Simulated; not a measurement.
# Cs2Al: a trial structure relaxed, part 2 of 2

Where does Cs2Al go from the start given, ThAs2 type (P4/nmm, No. 129)?

DFT PBE, scalar-relativistic, plane waves, PAW. Earlier steps stand in the parts before.

**4. The relaxation**

input.yaml reads:

```yaml
crystal:
  lattice:
    - [5.738555549, 0.0, 0.0]
    - [0.0, 5.738555549, 0.0]
    - [0.0, 0.0, 11.0081214882]
  atoms:
    - { symbol: Cs, position: [0.0, 0.0, 0.0] }
    - { symbol: Cs, position: [0.5, 0.5, 0.0] }
    - { symbol: Cs, position: [0.5, 0.0, 0.6260879828] }
    - { symbol: Cs, position: [0.0, 0.5, 0.3739120172] }
    - { symbol: Al, position: [0.5, 0.0, 0.2477848124] }
    - { symbol: Al, position: [0.0, 0.5, 0.7522151876] }
basis:
  ecutwfc: 420
kpoints:
  mp_grid: { grid: [8, 8, 4] }
hamiltonian:
  xc: pbe
scf:
  occupations: { method: gaussian, width: 0.1 }
output:
  forces: true
  stress: true
  eigenvalues: true
  write_density: true
  write_potential: true
  elf: true
  volumetric_format: npy
relax:
  adjacent_minimum: "off"
  f_tol: 0.01
  max_steps: 80
  cell: { stress_tol: 0.05 }
```

Started as:

```sh
$ dft run input.yaml --threads 1 --pin off --max-ram 2560MiB --backend cpu --events-out ev --progress --plain --runs-dir out
```

Log:

```text
Warning: RAYON_NUM_THREADS=1 ignored (pool sized by the plan → 1); use --threads N
Engine: dft, x86_64-unknown-linux-gnu
Pseudopotentials: kind: paw
Pseudopotential: Cs, paw, valence charge 9, recommended cutoff 420 eV (normal), Cs.paw
Pseudopotential: Al, paw, valence charge 3, recommended cutoff 420 eV (normal), Al.paw
Functional definition: PBE
  parameter kappa = 0.804
  parameter beta = 0.06672455060314922
  exchange = pbe_x(kappa = kappa, mu = beta*pi^2/3)
  correlation = pbe_c(beta = beta)
Crystal: 6 atoms, lattice volume = 362.509 Å³
Basis set: ecut = 420 eV, 7145 PW (Γ), exchange–correlation on 80×80×150 points (8 copies of the dense FFT grid, shifted against one another)
Bands: 27, of which v1, the nominal top of the filled ones, is band 21 counted from 1 (20 counted from 0)
Symmetry: 16 space group operations
Space group: P4/nmm (ITA 129), of the structure as read, at distance tolerance 7.1e-5 Å
k-points: 45 of 256
Non-local potential: Cs, projectors of the file, l = 0: 3, l = 1: 2, l = 2: 2, l = 3: 2
Non-local potential: Al, projectors of the file, l = 0: 2, l = 1: 2, l = 2: 1
PAW form: soft (Blöchl's): semilocal exchange-correlation on the pseudo side does not see the compensation charge
PAW one-centre angular grid: Cs, 194 points (default); XC on 64 Gauss nodes
PAW one-centre angular grid: Al, 110 points (default); XC on 64 Gauss nodes
Initial density: superposition of atomic densities (neutral atoms: chi_scale 0, normalization atom), corrected by the library's trained network
Initial wavefunctions: pseudopotential atomic-orbital guess
Functional: x = pbe(κ = 0.804, μ = 0.2195149727645171), c = pbe(β = 0.06672455060314922)
SCF iter   1: F=—  HF=-23755.158161 eV  |F-HF|=—  |Δ(HF+E_count)|=         —  Δρ=1.27e-3  dr2=3.15e-2  ethr=1.77e-3  ⟨swp⟩=10.1  Hψ=6881  notcnv=0
preconditioner: auto → Kerker (q_TF=auto, 1.905 Å⁻¹)  [metal: Δε(μ)=0.013 eV  Ē_g=8.542 eV  σ=0.100 eV  W_gap=0.07  n_scr=38 (ndim 8)  ℏωp=11.4 eV  f_vac=0.000  D(μ)=11.93/eV (n_scr^D=76)]
SCF iter   2: F=—  HF=-23755.159805 eV  |F-HF|=—  |Δ(HF+E_count)|=   1.64e-3  Δρ=1.01e-3  dr2=1.53e-2  ethr=7.51e-5  ⟨swp⟩=1.4  Hψ=1612  notcnv=0
SCF iter   3: F=—  HF=-23755.158695 eV  |F-HF|=—  |Δ(HF+E_count)|=   1.11e-3  Δρ=4.16e-4  dr2=3.05e-3  ethr=3.65e-5  ⟨swp⟩=2.0  Hψ=1398  notcnv=0
SCF iter   4: F=—  HF=-23755.158655 eV  |F-HF|=—  |Δ(HF+E_count)|=   4.01e-5  Δρ=1.52e-4  dr2=3.15e-4  ethr=7.26e-6  ⟨swp⟩=2.0  Hψ=1456  notcnv=0
SCF iter   5: F=—  HF=-23755.158723 eV  |F-HF|=—  |Δ(HF+E_count)|=   6.80e-5  Δρ=4.87e-5  dr2=4.94e-5  ethr=7.51e-7  ⟨swp⟩=2.0  Hψ=1492  notcnv=0
SCF iter   6: F=—  HF=-23755.158705 eV  |F-HF|=—  |Δ(HF+E_count)|=   1.78e-5  Δρ=1.54e-5  dr2=8.37e-6  ethr=1.18e-7  ⟨swp⟩=2.0  Hψ=1391  notcnv=0
SCF iter   7: F=—  HF=-23755.158705 eV  |F-HF|=—  |Δ(HF+E_count)|=  7.28e-10  Δρ=7.43e-6  dr2=2.29e-6  ethr=1.99e-8  ⟨swp⟩=2.0  Hψ=1352  notcnv=0
SCF iter   8: F=—  HF=-23755.158705 eV  |F-HF|=—  |Δ(HF+E_count)|=   1.61e-7  Δρ=3.67e-6  dr2=5.64e-7  ethr=5.46e-9  ⟨swp⟩=1.9  Hψ=1295  notcnv=0
SCF iter   9: F=—  HF=-23755.158705 eV  |F-HF|=—  |Δ(HF+E_count)|=   5.09e-8  Δρ=1.89e-6  dr2=1.38e-7  ethr=1.34e-9  ⟨swp⟩=1.9  Hψ=1301  notcnv=0
SCF iter  10: F=-23755.158705 eV  HF=-23755.158705 eV  |F-HF|=3.13e-10  |Δ(HF+E_count)|=   1.50e-8  Δρ=3.00e-7  dr2=3.00e-10  ethr=2.38e-10  ⟨swp⟩=12.1  Hψ=8878  notcnv=0
SCF 1 converged in 10 iterations: F = -23755.158705 eV  dr2 = 3.00e-10
relax step   1: F+E_penalty+E_count = -23755.15870485 eV  Δ(F+E_penalty+E_count) = +0.000e0 eV  max|allowed force component| = 3.447e-3 eV/Å  Δτ_max = 0.0000 Å  P = +0.209 GPa  Ω = 362.509 Å³  (10 SCF iters, dr2 threshold 1.00e-7 eV, accepted)
Crystal: 6 atoms, lattice volume = 365.212 Å³
Basis set: ecut = 420 eV, 7209 PW (Γ), exchange–correlation on 80×80×150 points (8 copies of the dense FFT grid, shifted against one another)
Initial density: handed on by an earlier stage of this run
Initial wavefunctions: those handed on with the density
iter 1 solved again at ethr=4.96e-7 eV; its pass at ethr=3.10e-3 eV (dr2=2.08e-4 eV) is discarded
SCF iter   1: F=—  HF=-23755.163117 eV  |F-HF|=—  |Δ(HF+E_count)|=         —  Δρ=1.13e-4  dr2=1.17e-4  ethr=4.96e-7  ⟨swp⟩=3.1  Hψ=7704  notcnv=0
preconditioner: auto → Kerker (q_TF=auto, 1.903 Å⁻¹)  [metal: Δε(μ)=0.014 eV  Ē_g=8.520 eV  σ=0.100 eV  W_gap=0.08  n_scr=38 (ndim 8)  ℏωp=11.3 eV  f_vac=0.000  D(μ)=12.11/eV (n_scr^D=84)]
SCF iter   2: F=—  HF=-23755.163082 eV  |F-HF|=—  |Δ(HF+E_count)|=   3.48e-5  Δρ=6.46e-5  dr2=4.49e-5  ethr=2.79e-7  ⟨swp⟩=1.0  Hψ=1215  notcnv=0
SCF iter   3: F=—  HF=-23755.163079 eV  |F-HF|=—  |Δ(HF+E_count)|=   3.36e-6  Δρ=1.39e-5  dr2=3.53e-6  ethr=1.07e-7  ⟨swp⟩=2.3  Hψ=1725  notcnv=0
SCF iter   4: F=—  HF=-23755.163079 eV  |F-HF|=—  |Δ(HF+E_count)|=   5.35e-7  Δρ=4.02e-6  dr2=6.17e-7  ethr=8.41e-9  ⟨swp⟩=2.6  Hψ=1853  notcnv=0
SCF iter   5: F=-23755.163079 eV  HF=-23755.163079 eV  |F-HF|=2.96e-8  |Δ(HF+E_count)|=   2.95e-8  Δρ=1.78e-6  dr2=5.45e-8  ethr=4.52e-10  ⟨swp⟩=12.4  Hψ=9216  notcnv=0
SCF 2 converged in 5 iterations: F = -23755.163079 eV  dr2 = 5.45e-8
relax step   2: F+E_penalty+E_count = -23755.16307930 eV  Δ(F+E_penalty+E_count) = -4.374e-3 eV  max|allowed force component| = 3.696e-3 eV/Å  Δτ_max = 0.0025 Å  P = +0.171 GPa  Ω = 365.212 Å³  energy of the carried Pulay correction = -6.796e-5 eV  (5 SCF iters, dr2 threshold 1.90e-7 eV, accepted)
Crystal: 6 atoms, lattice volume = 379.602 Å³
Basis set: ecut = 420 eV, 7385 PW (Γ), exchange–correlation on 80×80×150 points (8 copies of the dense FFT grid, shifted against one another)
iter 1 solved again at ethr=6.64e-6 eV; its pass at ethr=3.10e-3 eV (dr2=2.79e-3 eV) is discarded
SCF iter   1: F=—  HF=-23755.175192 eV  |F-HF|=—  |Δ(HF+E_count)|=         —  Δρ=5.77e-4  dr2=2.89e-3  ethr=6.64e-6  ⟨swp⟩=3.0  Hψ=8422  notcnv=0
preconditioner: auto → Kerker (q_TF=auto, 1.890 Å⁻¹)  [metal: Δε(μ)=0.006 eV  Ē_g=8.542 eV  σ=0.100 eV  W_gap=0.04  n_scr=38 (ndim 8)  ℏωp=11.1 eV  f_vac=0.000  D(μ)=12.48/eV (n_scr^D=92)]
SCF iter   2: F=—  HF=-23755.174936 eV  |F-HF|=—  |Δ(HF+E_count)|=   2.56e-4  Δρ=3.38e-4  dr2=1.10e-3  ethr=6.64e-6  ⟨swp⟩=1.0  Hψ=1215  notcnv=0
SCF iter   3: F=—  HF=-23755.174877 eV  |F-HF|=—  |Δ(HF+E_count)|=   5.98e-5  Δρ=7.57e-5  dr2=5.88e-5  ethr=2.62e-6  ⟨swp⟩=2.8  Hψ=2272  notcnv=0
SCF iter   4: F=—  HF=-23755.174854 eV  |F-HF|=—  |Δ(HF+E_count)|=   2.27e-5  Δρ=3.09e-5  dr2=1.37e-5  ethr=1.40e-7  ⟨swp⟩=2.4  Hψ=2098  notcnv=0
SCF iter   5: F=—  HF=-23755.174856 eV  |F-HF|=—  |Δ(HF+E_count)|=   2.31e-6  Δρ=8.48e-6  dr2=2.42e-6  ethr=3.27e-8  ⟨swp⟩=3.0  Hψ=2404  notcnv=0
SCF iter   6: F=—  HF=-23755.174856 eV  |F-HF|=—  |Δ(HF+E_count)|=   5.85e-8  Δρ=3.44e-6  dr2=4.36e-7  ethr=5.76e-9  ⟨swp⟩=2.0  Hψ=1353  notcnv=0
SCF iter   7: F=-23755.174856 eV  HF=-23755.174856 eV  |F-HF|=3.09e-9  |Δ(HF+E_count)|=   4.75e-8  Δρ=9.59e-7  dr2=1.30e-8  ethr=3.17e-10  ⟨swp⟩=12.5  Hψ=9280  notcnv=0
SCF 3 converged in 7 iterations: F = -23755.174856 eV  dr2 = 1.30e-8
relax step   3: F+E_penalty+E_count = -23755.17485602 eV  Δ(F+E_penalty+E_count) = -1.178e-2 eV  max|allowed force component| = 4.697e-3 eV/Å  Δτ_max = 0.0142 Å  P = -0.004 GPa  Ω = 379.602 Å³  energy of the carried Pulay correction = -4.189e-4 eV  (7 SCF iters, dr2 threshold 1.33e-7 eV, accepted)
Crystal: 6 atoms, lattice volume = 380.681 Å³
Basis set: ecut = 420 eV, 7425 PW (Γ), exchange–correlation on 80×80×150 points (8 copies of the dense FFT grid, shifted against one another)
iter 1 solved again at ethr=4.78e-7 eV; its pass at ethr=3.10e-3 eV (dr2=2.01e-4 eV) is discarded
SCF iter   1: F=—  HF=-23755.175210 eV  |F-HF|=—  |Δ(HF+E_count)|=         —  Δρ=6.38e-5  dr2=3.53e-5  ethr=4.78e-7  ⟨swp⟩=3.0  Hψ=7591  notcnv=0
preconditioner: auto → Kerker (q_TF=auto, 1.889 Å⁻¹)  [metal: Δε(μ)=0.004 eV  Ē_g=8.519 eV  σ=0.100 eV  W_gap=0.02  n_scr=38 (ndim 8)  ℏωp=11.1 eV  f_vac=0.000  D(μ)=12.60/eV (n_scr^D=92)]
SCF iter   2: F=—  HF=-23755.175248 eV  |F-HF|=—  |Δ(HF+E_count)|=   3.86e-5  Δρ=3.71e-5  dr2=1.33e-5  ethr=8.41e-8  ⟨swp⟩=1.3  Hψ=1368  notcnv=0
SCF iter   3: F=—  HF=-23755.175248 eV  |F-HF|=—  |Δ(HF+E_count)|=   1.73e-7  Δρ=7.82e-6  dr2=8.91e-7  ethr=3.17e-8  ⟨swp⟩=2.1  Hψ=1555  notcnv=0
SCF iter   4: F=—  HF=-23755.175159 eV  |F-HF|=—  |Δ(HF+E_count)|=   8.91e-5  Δρ=2.61e-6  dr2=1.62e-7  ethr=2.12e-9  ⟨swp⟩=3.0  Hψ=2324  notcnv=0
SCF iter   5: F=—  HF=-23755.175159 eV  |F-HF|=—  |Δ(HF+E_count)|=   1.58e-8  Δρ=1.11e-6  dr2=3.16e-8  ethr=3.87e-10  ⟨swp⟩=2.6  Hψ=1793  notcnv=0
SCF iter   6: F=—  HF=-23755.175159 eV  |F-HF|=—  |Δ(HF+E_count)|=  2.47e-10  Δρ=3.76e-7  dr2=3.82e-9  ethr=7.53e-11  ⟨swp⟩=2.0  Hψ=1359  notcnv=0
SCF iter   7: F=—  HF=-23755.175159 eV  |F-HF|=—  |Δ(HF+E_count)|=  1.02e-10  Δρ=1.20e-7  dr2=2.52e-10  ethr=9.09e-12  ⟨swp⟩=2.8  Hψ=2314  notcnv=0
SCF iter   8: F=-23755.175159 eV  HF=-23755.175159 eV  |F-HF|=3.64e-12  |Δ(HF+E_count)|=  4.00e-11  Δρ=4.77e-8  dr2=3.70e-11  ethr=1.00e-12  ⟨swp⟩=7.2  Hψ=5979  notcnv=0
SCF 4 converged in 8 iterations: F = -23755.175159 eV  dr2 = 3.70e-11
relax step   4: F+E_penalty+E_count = -23755.17515931 eV  Δ(F+E_penalty+E_count) = -3.033e-4 eV  max|allowed force component| = 9.227e-4 eV/Å  Δτ_max = 0.0053 Å  P = -0.013 GPa  Ω = 380.681 Å³  energy of the carried Pulay correction = -4.430e-4 eV  (8 SCF iters, accepted)
Crystal: 6 atoms, lattice volume = 380.711 Å³
Basis set: ecut = 420 eV, 7409 PW (Γ), exchange–correlation on 80×80×150 points (8 copies of the dense FFT grid, shifted against one another)
iter 1 solved again at ethr=3.22e-7 eV; its pass at ethr=3.10e-3 eV (dr2=1.35e-4 eV) is discarded
SCF iter   1: F=—  HF=-23755.175340 eV  |F-HF|=—  |Δ(HF+E_count)|=         —  Δρ=4.37e-5  dr2=1.77e-5  ethr=3.22e-7  ⟨swp⟩=2.5  Hψ=6715  notcnv=0
preconditioner: auto → Kerker (q_TF=auto, 1.889 Å⁻¹)  [metal: Δε(μ)=0.003 eV  Ē_g=8.528 eV  σ=0.100 eV  W_gap=0.01  n_scr=38 (ndim 8)  ℏωp=11.1 eV  f_vac=0.000  D(μ)=12.62/eV (n_scr^D=108)]
SCF iter   2: F=—  HF=-23755.175377 eV  |F-HF|=—  |Δ(HF+E_count)|=   3.69e-5  Δρ=2.63e-5  dr2=8.94e-6  ethr=4.21e-8  ⟨swp⟩=2.6  Hψ=2130  notcnv=0
SCF iter   3: F=—  HF=-23755.175378 eV  |F-HF|=—  |Δ(HF+E_count)|=   6.84e-7  Δρ=6.16e-6  dr2=1.40e-6  ethr=2.13e-8  ⟨swp⟩=2.0  Hψ=1365  notcnv=0
SCF iter   4: F=—  HF=-23755.175287 eV  |F-HF|=—  |Δ(HF+E_count)|=   9.06e-5  Δρ=2.27e-6  dr2=5.60e-8  ethr=3.33e-9  ⟨swp⟩=2.1  Hψ=1440  notcnv=0
SCF iter   5: F=—  HF=-23755.175287 eV  |F-HF|=—  |Δ(HF+E_count)|=   5.45e-9  Δρ=7.43e-7  dr2=4.92e-9  ethr=1.33e-10  ⟨swp⟩=3.0  Hψ=2238  notcnv=0
SCF iter   6: F=—  HF=-23755.175287 eV  |F-HF|=—  |Δ(HF+E_count)|=  7.09e-10  Δρ=2.45e-7  dr2=3.70e-10  ethr=1.17e-11  ⟨swp⟩=2.1  Hψ=1860  notcnv=0
SCF iter   7: F=—  HF=-23755.175287 eV  |F-HF|=—  |Δ(HF+E_count)|=  6.91e-11  Δρ=6.35e-8  dr2=6.48e-11  ethr=1.00e-12  ⟨swp⟩=7.8  Hψ=6688  notcnv=0
SCF iter   8: F=-23755.175287 eV  HF=-23755.175287 eV  |F-HF|=0.00e0  |Δ(HF+E_count)|=  1.46e-11  Δρ=2.63e-8  dr2=1.67e-11  ethr=1.00e-12  ⟨swp⟩=6.0  Hψ=5473  notcnv=0
SCF 5 converged in 8 iterations: F = -23755.175287 eV  dr2 = 1.67e-11
relax step   5: F+E_penalty+E_count = -23755.17528718 eV  Δ(F+E_penalty+E_count) = -1.279e-4 eV  max|allowed force component| = 6.585e-4 eV/Å  Δτ_max = 0.0022 Å  P = -0.009 GPa  Ω = 380.711 Å³  energy of the carried Pulay correction = -4.417e-4 eV  (8 SCF iters, accepted)
Initial wavefunctions: pseudopotential atomic-orbital guess (no wavefunctions were taken with the density)
iter 1 solved again at ethr=7.22e-6 eV; its pass at ethr=3.10e-3 eV (dr2=3.03e-3 eV) is discarded
SCF iter   1: F=—  HF=-23755.176009 eV  |F-HF|=—  |Δ(HF+E_count)|=         —  Δρ=1.25e-5  dr2=2.02e-7  ethr=7.22e-6  ⟨swp⟩=3.0  Hψ=9383  notcnv=0
eigensolver tolerance schedule: the retry pair's looser diagonalisation over-reported the residual by 15010.52 of it (diagonalisation noise at an unbounded share of the residual, at the tolerance the schedule requests for it); recorded, not acted on — ethr = c·dr2/N_el stays at c = 1.0e-1
preconditioner: auto → Kerker (q_TF=auto, 1.889 Å⁻¹)  [metal: Δε(μ)=0.003 eV  Ē_g=8.528 eV  σ=0.100 eV  W_gap=0.02  n_scr=38 (ndim 8)  ℏωp=11.1 eV  f_vac=0.000  D(μ)=12.62/eV (n_scr^D=108)]
SCF iter   2: F=—  HF=-23755.175963 eV  |F-HF|=—  |Δ(HF+E_count)|=   4.60e-5  Δρ=6.46e-6  dr2=3.26e-8  ethr=4.81e-10  ⟨swp⟩=3.8  Hψ=3190  notcnv=0
SCF iter   3: F=—  HF=-23755.175965 eV  |F-HF|=—  |Δ(HF+E_count)|=   1.72e-6  Δρ=1.83e-6  dr2=3.13e-9  ethr=7.77e-11  ⟨swp⟩=2.0  Hψ=2023  notcnv=0
SCF iter   4: F=—  HF=-23755.175965 eV  |F-HF|=—  |Δ(HF+E_count)|=   1.37e-7  Δρ=2.10e-7  dr2=2.95e-10  ethr=7.45e-12  ⟨swp⟩=2.0  Hψ=2083  notcnv=0
SCF iter   5: F=-23755.175965 eV  HF=-23755.175965 eV  |F-HF|=2.18e-11  |Δ(HF+E_count)|=  4.07e-10  Δρ=5.47e-8  dr2=3.76e-11  ethr=1.00e-12  ⟨swp⟩=10.9  Hψ=7218  notcnv=0
SCF 6 converged in 5 iterations: F = -23755.175965 eV  dr2 = 3.76e-11
relax step   6: F+E_penalty+E_count = -23755.17596534 eV  Δ(F+E_penalty+E_count) = -6.782e-4 eV  max|allowed force component| = 6.090e-4 eV/Å  Δτ_max = 0.0000 Å  P = -0.006 GPa  Ω = 380.711 Å³  stress off target by 1.43e-2 GPa  SCF on the basis re-selected at this cell (its energy is not comparable with the rows above)  (5 SCF iters)
basis re-selected at this cell: Δ(F+E_penalty+E_count) = -6.782e-4 eV, ΔP = +0.003 GPa vs the last step (what re-selecting the basis moved, of the pressure what is left beyond the Pulay correction that the steps carried, after the strain that the cell walked since its last selection, with what the two solves' SCF thresholds leave and, on support functions, any second-order correction that the steps lacked; it is no measure of the basis error at this ecutwfc). This SCF's stress stands 1.43e-2 GPa from its target on what of the cell is left free (relax.cell.stress_tol is 5.00e-2 GPa) and its largest allowed force component is 6.09e-4 eV/Å (relax.f_tol is 1.00e-2 eV/Å): within both
SCF converged after 5 iterations
Free energy (F): -23755.175965 eV
Harris-Foulkes:  -23755.175965 eV  (|F-HF|=2.18e-11)
Internal energy: -23755.112846 eV  (E = F + TS)
E sigma→0 (E₀):  -23755.144406 eV
Entropy (-TS):   -0.063120 eV (-10.520 meV/atom)
Fermi energy:    3.421726 eV
--- Per-component energies (eV) ---
  E_band       = -299.596574
  E_kinetic    = 602.122753
  E_local      = -1376.648447  (includes V_loc(G=0)·N_el)
  E_nonlocal   = 143.623994
  E_hartree    = 486.480256
  E_xc         = -767.500726
  E_vxc        = -551.437965  (∫ρ·V_xc dr)
  E_paw        = -21201.272682  (= ΣΔE_a)
  E_vpaw       = -90.217446  (= ΣTr[D̂ρ^β])
  E_aug_tail   = -0.000009  (compensation charges beyond the density's cutoff)
  E_ewald      = -1641.917983
  E_smearing   = -0.063120  (= −TS)
  E_closure    = 0.000000  (closes the sum)
  Σ components = -23755.175965   (vs F -23755.175965, Δ=0.00e0)
--- Forces (eV/Å), atoms counted from 1 ---
  atom   1  Cs     0.00000000     0.00000000     0.00000000
  atom   2  Cs     0.00000000     0.00000000     0.00000000
  atom   3  Cs     0.00000000     0.00000000     0.00023355
  atom   4  Cs     0.00000000     0.00000000    -0.00023355
  atom   5  Al     0.00000000     0.00000000     0.00060898
  atom   6  Al     0.00000000     0.00000000    -0.00060898
  max |Σ_I F_I| component: 6.94e-18 eV/Å
--- Stress (GPa, compression-positive) ---
       -0.002471       0.000000       0.000000
        0.000000      -0.002471       0.000000
        0.000000       0.000000      -0.014262
  P = ⅓ Tr σ = -0.0064 GPa (-0.064 kbar)
--- Band table (eV; the first three rows and the last of 45) ---
  k-point 0: bands = ["-19.7539", "-19.6613", "-19.6482", "-19.6331", "-6.9084", "-6.9084", "-6.6942", "-6.5462", "-6.5027", "-6.5027", "-6.4176", "-6.4139", "-6.4139", "-6.3942", "-6.2593", "-6.2593", "-1.1774", "-0.8206", "2.4993", "3.1475", "3.5806", "3.5806", "4.1522", "4.1522", "4.2082", "4.4167", "4.6643"]
  k-point 1: bands = ["-19.7539", "-19.6616", "-19.6480", "-19.6331", "-6.9081", "-6.9081", "-6.6966", "-6.5265", "-6.5045", "-6.5045", "-6.4361", "-6.4121", "-6.4121", "-6.3942", "-6.2595", "-6.2595", "-1.1302", "-0.8624", "2.5079", "2.9225", "3.6155", "3.6155", "4.1096", "4.1096", "4.3769", "4.7470", "4.8074"]
  k-point 2: bands = ["-19.7538", "-19.6618", "-19.6478", "-19.6331", "-6.9079", "-6.9079", "-6.6989", "-6.5062", "-6.5062", "-6.4810", "-6.4806", "-6.4104", "-6.4104", "-6.3942", "-6.2598", "-6.2598", "-1.0557", "-0.9317", "2.5905", "2.6718", "3.6579", "3.6579", "4.0590", "4.0590", "4.6275", "4.8780", "5.2145"]
  k-point 44: bands = ["-19.6920", "-19.6920", "-19.6537", "-19.6537", "-7.0537", "-7.0537", "-6.5982", "-6.5982", "-6.4979", "-6.4979", "-6.4573", "-6.4573", "-6.4266", "-6.4266", "-6.1823", "-6.1823", "-0.7924", "-0.7924", "2.8618", "2.8618", "3.5205", "3.5205", "3.5441", "3.5441", "4.6550", "4.6550", "5.4221"]
--- Relaxed structure (5 steps of the walk, 5 accepted, 1 SCFs on fresh bases) ---
  F+E_penalty+E_count = -23755.17596534 eV   max|allowed force component| = 6.090e-4 eV/Å   (the final SCF, on the basis selected at the relaxed cell)
  cell:  # Å, volume = 380.7110 Å³
    - [5.911965657311075, 4.650056170974647e-34, 0.0]
    - [4.650056170974647e-34, 5.911965657311075, 0.0]
    - [0.0, 0.0, 10.8926026294251]
  atoms:
    - { symbol: Cs, position: [3.3375509090846664e-36, -1.2044680449315367e-36, 1.3132148824819318e-20] }
    - { symbol: Cs, position: [0.5, 0.5, 1.3132148824819346e-20] }
    - { symbol: Cs, position: [0.5, 5.735562118721791e-38, 0.6260922006731349] }
    - { symbol: Cs, position: [-1.9063915994607985e-36, 0.5, 0.373907799326865] }
    - { symbol: Al, position: [0.5, 5.981371923809646e-37, 0.24616621737618347] }
    - { symbol: Al, position: [-2.9551801011698917e-36, 0.5, 0.7538337826238164] }
```

Run time: 4 min. Hardware: 1 thread of AMD EPYC 7R43 (Zen 3), shared host; peak memory 0.79 GiB.

Step by step:

```csv
step,energy from step 1 (eV/cell),largest force component (eV/Å),pressure (GPa),volume (Å³)
1,0.0000,0.0034,0.21,362.51
2,-0.0044,0.0037,0.17,365.21
3,-0.0162,0.0047,0.00,379.60
4,-0.0165,0.0009,-0.01,380.68
5,-0.0166,0.0007,-0.01,380.71
6,-0.0173,0.0006,-0.01,380.71
```

Step 1 is the start. Step 6 repeats the geometry before it on a plane-wave basis chosen anew for that cell, so its energy need not be comparable with the rows above.

|  | before | after | change |
| --- | --- | --- | --- |
| a (Å) | 5.739 | 5.912 | +3.0 % |
| b (Å) | 5.739 | 5.912 | +3.0 % |
| c (Å) | 11.008 | 10.893 | -1.0 % |
| volume (Å³/atom) | 60.42 | 63.45 | +5.0 % |
| shortest distance (Å) | 3.959 | 3.991 | +0.8 % |
| space group (0.01 Å) | P4/nmm | P4/nmm | same |

The run keeps the 16 symmetry operations of the start, so it could not have lowered the symmetry.

Density in a lattice plane of the grid's cell (edges 5.91 and 10.89 Å, at 0.000 of the third edge), which holds Cs and Al.

Ten even steps from '0' (-0.05 e/Å³) to '9' (1.11 e/Å³):
```
89620000000269
54210000000124
11000000000001
00000000000000
00000112110000
00001489841000
00002883882000
00002883882000
00001479741000
00000112110000
00000000000000
00000001000000
00000111110000
00001111111000
00001111111000
00001111111000
11001112111001
54210111110124
89620000000269
06931000001396
```
Columns run along the first of these edges and rows up along the second, over one cell in 14 and 20 even steps from the bottom left corner. Atoms in the plane (fractional): Cs at (0.00, 0.00), Cs at (0.50, 0.63), Al at (0.50, 0.25).

ELF in the same plane.

Ten even steps from '0' (0.03) to '9' (0.97):
```
58961001001698
88620001000268
21000000000001
00000000000000
11000367630001
11004898984001
10017940497100
00027940497200
00005898985000
00000255520000
00000000000000
01234566654321
11357899987531
12368863688632
12368729278632
00157840487510
21015899985101
88511578751158
58850146410588
02871023201782
```
Columns run along the first of these edges and rows up along the second, over one cell in 14 and 20 even steps from the bottom left corner. Atoms in the plane (fractional): Cs at (0.00, 0.00), Cs at (0.50, 0.63), Al at (0.50, 0.25).

Both are smooth fields of the valence electrons: close to the nuclei they are not physical.

The highest ELF values outside the cores: 0.93 beside Al, off the lines to its neighbours, 1.1 Å from Al.

**5. Results**

The summary covers parts 1 to 2. Changes of volume or cell count from the first structure of part 1.

Formation energies count from the elements, computed with the same settings in runs not shown here.

```
                          quantity                                                                       value
                              cell  a = 5.912 Å, b = 5.912 Å, c = 10.893 Å, α = 90.00°, β = 90.00°, γ = 90.00°
                       space group                                                            P4/nmm (No. 129)
                            volume                                                               63.45 Å³/atom
                   gap on the mesh                                                                none (metal)
formation energy from the elements                                                              +0.487 eV/atom
```

What this shows: The space group stayed P4/nmm, and from the first guess the volume went from 34.92 to 63.45 Å³/atom. The formation energy of +0.49 eV/atom is positive, so the elements lie lower than this structure; another structure of the compound can lie lower.
